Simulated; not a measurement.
**CdSnSb2S4: a short molecular-dynamics run**

A trajectory of CdSnSb2S4, a defect cell with 8 atoms that was not relaxed first: 40 steps of 0.5 fs under a Langevin thermostat and barostat at 100 K and 10 GPa.

Program: an electronic-structure code. Level of theory: DFT PBE, plane waves, PAW, scalar-relativistic, no spin polarisation. These are calculated values, not measurements.

**1. Starting point**

The cell holds 8 atoms (CdS4Sb2Sn): a = 6.586 Å, b = 6.700 Å, c = 6.910 Å, α = 57.23°, β = 65.11°, γ = 91.85°.

Coordinates:

```xyz
8
Lattice="4.5816 4.7270 0.1913 4.6587 -4.8029 -0.3381 4.7012 -0.3008 -5.0556" Properties=species:S:1:pos:R:3 pbc="T T T"
S    11.5048   -0.2309   -2.8566
Sn    4.8260   -2.3128   -0.3212
Sb    9.1576    2.4542   -4.9421
Sb    6.9424   -0.0095   -2.3625
S    11.5408   -1.3466   -5.0557
S     2.8000   -1.2809   -0.2015
S     4.2645    0.9996   -2.8798
Cd    9.7668    1.1174   -2.0870
```

**2. The run**

input.yaml reads:

```yaml
crystal:
  lattice:
    - [4.581644, 4.726964, 0.191314]
    - [4.658695, -4.802879, -0.33807]
    - [4.701166, -0.300756, -5.055556]
  atoms:
    - { symbol: S, position: [0.972389, 0.971473, 0.536867] }
    - { symbol: Sn, position: [0.270259, 0.746041, 0.023868] }
    - { symbol: Sb, position: [0.780524, 0.194964, 0.994057] }
    - { symbol: Sb, position: [0.537943, 0.502988, 0.454026] }
    - { symbol: S, position: [0.651298, 0.86082, 0.967104] }
    - { symbol: S, position: [0.161459, 0.424497, 0.017581] }
    - { symbol: S, position: [0.293061, 0.044118, 0.57778] }
    - { symbol: Cd, position: [0.990163, 0.716657, 0.402363] }
kpoints:
  mp_grid: { grid: [3, 3, 3] }
magnetization:
  spin_polarized: false
scf:
  occupations: { method: fermi_dirac, width: 0.05 }
hamiltonian:
  pseudopotentials: { kind: paw }
  xc: pbe
basis:
  ecutwfc: 420
md:
  timestep: 0.5
  n_steps: 40
  ensemble: npt_langevin
  temperature: 100.0
  initial_velocities: maxwell_boltzmann
  seed: 641713
  pressure: 10.0
```

Started as:

```console
dft run input.yaml --threads 2 --pin off --max-ram 2560MiB --backend cpu --events-out ev --progress --plain --runs-dir out
```

The program printed, shortened:

```text
Warning: md: disabling space-group detection — thermal motion breaks the input geometry's symmetry, so no spatial operation reduces the k-mesh or symmetrises the density; time reversal is kept, so that k and −k are solved as one point where they differ and the mesh holds both, and exact [...]
Warning: RAYON_NUM_THREADS=2 ignored (pool sized by the plan → 2); use --threads N
[...]
Pseudopotentials: kind: paw
Pseudopotential: S, paw, valence charge 6, recommended cutoff 420 eV (normal), S.paw
Pseudopotential: Sn, paw, valence charge 14, recommended cutoff 420 eV (normal), Sn.paw
Pseudopotential: Sb, paw, valence charge 15, recommended cutoff 420 eV (normal), Sb.paw
Pseudopotential: Cd, paw, valence charge 20, recommended cutoff 420 eV (normal), Cd.paw
Functional definition: PBE
[...]
Crystal: 8 atoms, lattice volume = 218.652 Å³
Basis set: ecut = 420 eV (smoothed over ±3.0 %; plane waves to 437.0 eV, density to 1747.9 eV), 4553 PW (Γ), exchange–correlation on 90×96×96 points (8 copies of the dense FFT grid, shifted against one another)
Bands: 53, of which v1, the nominal top of the filled ones, is band 44 counted from 1 (43 counted from 0)
Symmetry: 1 space group operations
k-points: 14 of 27 (time reversal used)
[...]
SCF iter   1: F=—  HF=-30852.014367 eV  |F-HF|=—  |Δ(HF+E_count)|=         —  Δρ=3.65e-3  dr2=5.41e-2  ethr=1.77e-3  ⟨swp⟩=8.0  Hψ=3141  notcnv=0  defer=8
[...]
md step     0: t =     0.00 fs  T =    87.5 K  F+E_penalty+E_count = -30852.00946609 eV  E_kin = 0.090482 eV  conserved = -30838.31823193 eV  P_inst = 5.6205 GPa  V = 218.6519 Å³  selection 1  (9 SCF iters)
[...]
md step     5: t =     2.50 fs  T =    86.0 K  F+E_penalty+E_count = -30851.98259703 eV  E_kin = 0.088925 eV  conserved = -30838.31824154 eV  P_inst = 5.8139 GPa  V = 218.1269 Å³  selection 1  (4 SCF iters)
md step     6: t =     3.00 fs  T =    87.9 K  F+E_penalty+E_count = -30851.97576743 eV  E_kin = 0.090892 eV  conserved = -30838.31824628 eV  P_inst = 5.8874 GPa  V = 217.8740 Å³  selection 1  (3 SCF iters)
```

**3. More of the same log**

The log, continued, shortened:

```text
md step     7: t =     3.50 fs  T =    85.0 K  F+E_penalty+E_count = -30851.96817909 eV  E_kin = 0.087885 eV  conserved = -30838.31825247 eV  P_inst = 5.9713 GPa  V = 217.5689 Å³  selection 1  (4 SCF iters)
[...]
md step    15: t =     7.50 fs  T =   151.5 K  F+E_penalty+E_count = -30851.87643613 eV  E_kin = 0.156644 eV  conserved = -30838.31832589 eV  P_inst = 7.1304 GPa  V = 213.3968 Å³  selection 1  (4 SCF iters)
[...]
md step    23: t =    11.50 fs  T =   311.7 K  F+E_penalty+E_count = -30851.73904810 eV  E_kin = 0.322306 eV  conserved = -30838.31836324 eV  P_inst = 8.9561 GPa  V = 207.2557 Å³  selection 1  (3 SCF iters)
[...]
md step    31: t =    15.50 fs  T =   556.5 K  F+E_penalty+E_count = -30851.61394657 eV  E_kin = 0.575480 eV  conserved = -30838.31835823 eV  P_inst = 10.9846 GPa  V = 200.8368 Å³  selection 1  (4 SCF iters)
[...]
  atom   5  S     -0.02528934     1.53641075     0.74543403
  atom   6  S     -1.73069508     1.62799261     1.15036268
  atom   7  S      0.64317549    -0.55895744     0.90029094
  atom   8  Cd    -0.46118444    -1.47464867    -3.85724561
[...]
--- Stress (GPa, compression-positive) ---
       13.674155      -2.327665      -2.448986
       -2.327665       8.246387       5.226651
       -2.448986       5.226651      14.572941
  P = ⅓ Tr σ = 12.1645 GPa (121.645 kbar)
--- MD trajectory: 40 steps, t = 0.0 → 20.0 fs ---
  final state: T = 894.9 K   F+E_penalty+E_count = -30851.62643773 eV   E_kin = 0.925410 eV
  conserved energy: peak-to-peak 1.395e-4 eV (1.744e-5 eV/atom) at the most on one of 2 selections of grids, which stood over 16.0 fs
  cell: V = 195.1235 Å³ at the end; means of 41 rows, the approach among them: V = 208.6806 Å³, P_inst = 8.5979 GPa
  mean static stress (GPa): xx 8.9380  yy 6.0831  zz 10.2213  yz 5.2680  xz -1.9255  xy -2.3618
  the result is of one more SCF, on plane waves selected at the last cell: its energy does not rank with the rows'
```

Wall time 3.9 min (2 threads of AMD EPYC 7R43 (Zen 3), shared host); peak memory 0.71 GiB.

**4. Frames and traces**

One step in 2; energies are changes from step 0; msd is the mean square displacement from the start, the centre of mass held:

```
time (fs)  T (K)  potential energy change (meV/atom)  conserved energy change (meV/atom)  volume (Å³/atom)  pressure (GPa)  msd S (Å²)  msd Cd (Å²)  msd Sb (Å²)  msd Sn (Å²)
      0.0     88                                 0.0                                0.00             27.33             5.6       0.000        0.000        0.000        0.000
      1.0     93                                 1.3                                0.00             27.32             5.7       0.000        0.000        0.000        0.000
      2.0     91                                 2.5                                0.00             27.29             5.8       0.000        0.000        0.000        0.000
      3.0     88                                 4.2                                0.00             27.23             5.9       0.000        0.000        0.000        0.000
      4.0     90                                 6.3                                0.00             27.15             6.1       0.000        0.000        0.000        0.000
      5.0    101                                 8.8                               -0.01             27.04             6.3       0.000        0.000        0.000        0.000
      6.0    124                                11.6                               -0.01             26.91             6.6       0.000        0.000        0.000        0.000
      7.0    144                                14.8                               -0.01             26.76             6.9       0.000        0.000        0.000        0.000
      8.0    153                                18.7                               -0.01             26.59             7.3       0.000        0.000        0.000        0.000
      9.0    195                                23.1                               -0.01             26.40             7.8       0.001        0.000        0.000        0.000
     10.0    257                                27.5                               -0.01             26.20             8.2       0.001        0.000        0.000        0.000
     11.0    288                                31.6                               -0.02             26.01             8.7       0.001        0.000        0.000        0.000
     12.0    330                                36.0                               -0.02             25.81             9.2       0.002        0.000        0.000        0.000
     13.0    371                                40.4                               -0.02             25.60             9.7       0.002        0.001        0.000        0.000
     14.0    436                                44.4                               -0.02             25.40            10.2       0.003        0.001        0.000        0.000
     15.0    527                                48.0                               -0.02             25.20            10.7       0.004        0.001        0.000        0.000
     16.0    597                                50.6                               -0.02             25.01            11.2       0.005        0.001        0.000        0.000
     17.0    687                                51.8                               -0.01             24.84            11.7       0.006        0.001        0.000        0.000
     18.0    776                                51.7                               -0.01             24.67            12.1       0.008        0.002        0.001        0.000
     19.0    830                                50.3                               -0.01             24.52            12.4       0.009        0.002        0.001        0.000
     20.0    895                                47.9                               -0.01             24.39            12.7       0.011        0.002        0.001        0.000
```

time (fs), T (K) and a bar:
```
      0.0         88 
      1.0         93 
      1.5         93 
      2.5         86 
      3.5         85 
      4.5         94 
      5.0        101 #
      6.0        124 #
      7.0        144 ##
      8.0        153 ###
      8.5        170 ###
      9.5        225 #####
     10.5        265 #######
     11.5        312 ########
     12.0        330 #########
     13.0        371 ###########
     14.0        436 #############
     15.0        527 ################
     15.5        557 #################
     16.5        658 #####################
     17.5        734 ########################
     18.5        807 ###########################
     19.0        830 ############################
     20.0        895 ##############################
```

**5. Snapshots as a file**

Positions (Å) and forces (eV/Å):

```xyz
8
Lattice="4.578 4.723 0.191 4.655 -4.799 -0.338 4.697 -0.301 -5.052" Properties=species:S:1:pos:R:3:forces:R:3 pbc="T T T" time_fs=2.5 T=86 dE=0.0269
S    11.494   -0.229   -2.850    1.071   -0.630   -0.177
Sn    4.822   -2.312   -0.323   -0.654    0.176    2.672
Sb    9.151    2.452   -4.942    0.552    0.023   -0.061
Sb    6.938   -0.009   -2.359   -0.081   -0.552   -0.600
S    11.536   -1.344   -5.051    0.949    1.525   -0.169
S     2.804   -1.279   -0.196   -1.884    1.589    0.880
S     4.265    0.994   -2.877    0.497   -0.653    0.735
Cd    9.755    1.119   -2.084   -0.450   -1.478   -3.278
8
Lattice="4.565 4.710 0.191 4.642 -4.786 -0.337 4.684 -0.300 -5.037" Properties=species:S:1:pos:R:3:forces:R:3 pbc="T T T" time_fs=5.0 T=101 dE=0.0703
S    11.462   -0.229   -2.839    1.067   -0.663   -0.195
Sn    4.807   -2.307   -0.323   -0.564    0.228    2.773
Sb    9.125    2.445   -4.932    0.598    0.003   -0.063
Sb    6.918   -0.009   -2.350   -0.071   -0.546   -0.652
S    11.509   -1.337   -5.036    0.883    1.521   -0.124
S     2.799   -1.270   -0.190   -1.967    1.644    0.909
S     4.256    0.985   -2.867    0.496   -0.654    0.751
Cd    9.723    1.116   -2.079   -0.442   -1.533   -3.399
8
Lattice="4.545 4.689 0.190 4.621 -4.764 -0.335 4.663 -0.298 -5.015" Properties=species:S:1:pos:R:3:forces:R:3 pbc="T T T" time_fs=7.5 T=151 dE=0.1330
S    11.411   -0.231   -2.824    1.052   -0.728   -0.216
Sn    4.784   -2.297   -0.321   -0.476    0.305    2.889
Sb    9.085    2.434   -4.914    0.675   -0.032   -0.068
Sb    6.887   -0.009   -2.338   -0.056   -0.530   -0.742
S    11.464   -1.323   -5.014    0.788    1.526   -0.045
S     2.786   -1.256   -0.182   -2.048    1.703    0.951
S     4.241    0.974   -2.851    0.506   -0.653    0.779
Cd    9.675    1.112   -2.071   -0.440   -1.592   -3.547
8
Lattice="4.518 4.661 0.189 4.594 -4.736 -0.333 4.636 -0.297 -4.985" Properties=species:S:1:pos:R:3:forces:R:3 pbc="T T T" time_fs=10.0 T=257 dE=0.2197
S    11.346   -0.235   -2.805    1.027   -0.825   -0.244
Sn    4.753   -2.285   -0.318   -0.383    0.388    2.996
Sb    9.032    2.419   -4.889    0.777   -0.080   -0.076
Sb    6.845   -0.009   -2.322   -0.037   -0.504   -0.871
S    11.404   -1.306   -4.985    0.671    1.542    0.072
S     2.766   -1.238   -0.172   -2.131    1.767    1.004
S     4.223    0.960   -2.831    0.525   -0.652    0.823
Cd    9.613    1.105   -2.062   -0.448   -1.636   -3.702
8
Lattice="4.489 4.631 0.187 4.564 -4.706 -0.331 4.606 -0.295 -4.953" Properties=species:S:1:pos:R:3:forces:R:3 pbc="T T T" time_fs=12.5 T=348 dE=0.3057
S    11.277   -0.242   -2.785    0.979   -0.940   -0.266
Sn    4.720   -2.271   -0.313   -0.333    0.496    3.091
Sb    8.975    2.402   -4.862    0.893   -0.137   -0.087
Sb    6.801   -0.010   -2.306   -0.013   -0.468   -1.029
S    11.339   -1.286   -4.954    0.527    1.556    0.219
S     2.740   -1.216   -0.158   -2.150    1.799    1.055
S     4.204    0.943   -2.809    0.552   -0.643    0.863
Cd    9.546    1.097   -2.052   -0.455   -1.663   -3.846
8
Lattice="4.459 4.601 0.186 4.534 -4.675 -0.329 4.576 -0.293 -4.921" Properties=species:S:1:pos:R:3:forces:R:3 pbc="T T T" time_fs=15.0 T=527 dE=0.3841
S    11.208   -0.250   -2.764    0.912   -1.062   -0.280
Sn    4.687   -2.256   -0.306   -0.325    0.595    3.130
Sb    8.917    2.385   -4.833    1.022   -0.205   -0.100
Sb    6.756   -0.011   -2.290    0.016   -0.424   -1.211
S    11.273   -1.264   -4.924    0.365    1.572    0.392
S     2.710   -1.193   -0.143   -2.105    1.797    1.103
S     4.186    0.925   -2.785    0.583   -0.628    0.897
Cd    9.478    1.088   -2.045   -0.468   -1.646   -3.931
8
Lattice="4.433 4.573 0.185 4.507 -4.647 -0.327 4.548 -0.291 -4.891" Properties=species:S:1:pos:R:3:forces:R:3 pbc="T T T" time_fs=17.5 T=734 dE=0.4155
S    11.147   -0.261   -2.745    0.810   -1.169   -0.272
Sn    4.656   -2.242   -0.298   -0.352    0.693    3.100
Sb    8.864    2.370   -4.808    1.146   -0.276   -0.118
Sb    6.715   -0.012   -2.276    0.047   -0.376   -1.401
S    11.216   -1.241   -4.896    0.170    1.568    0.574
S     2.677   -1.167   -0.126   -1.965    1.742    1.137
S     4.171    0.907   -2.761    0.613   -0.600    0.914
Cd    9.415    1.079   -2.041   -0.468   -1.581   -3.934
8
Lattice="4.411 4.551 0.184 4.485 -4.624 -0.325 4.526 -0.290 -4.867" Properties=species:S:1:pos:R:3:forces:R:3 pbc="T T T" time_fs=20.0 T=895 dE=0.3830
S    11.101   -0.274   -2.728    0.685   -1.256   -0.243
Sn    4.631   -2.230   -0.289   -0.429    0.789    3.020
Sb    8.822    2.356   -4.788    1.238   -0.334   -0.137
Sb    6.682   -0.013   -2.265    0.080   -0.330   -1.579
S    11.171   -1.218   -4.873   -0.025    1.536    0.745
S     2.644   -1.138   -0.108   -1.731    1.628    1.150
S     4.161    0.891   -2.738    0.643   -0.559    0.900
Cd    9.363    1.071   -2.042   -0.461   -1.475   -3.857
```

**6. Outcome**

```
                              quantity                                     value
                                length                        40 steps of 0.5 fs
      temperature, first and last step                              88 and 895 K
              temperature, second half             mean 543 K, from 257 to 895 K
         potential energy, second half               +44 meV/atom from the start
largest change of the conserved energy                             0.02 meV/atom
           volume, first and last step                   27.33 and 24.39 Å³/atom
 mean square displacement, second half  S 0.005, Cd 0.001, Sb 0.000, Sn 0.000 Å²
```

Against a set 100 K the second half averages 543 K, going from 257 to 895 K over that half. The conserved energy strays from its start by at most 0.02 meV/atom, under 0.1 % of the mean kinetic energy, which is good for a step of 0.5 fs. The farthest move is 0.14 Å, against a mean nearest distance of 2.3 Å at the start: no atom has changed site so far. The volume changes by -10.8 % from first to last step, and is still moving at the end, so it is no equilibrium value. A run of 20 fs with 8 atoms shows the motion but fixes no equilibrium value.
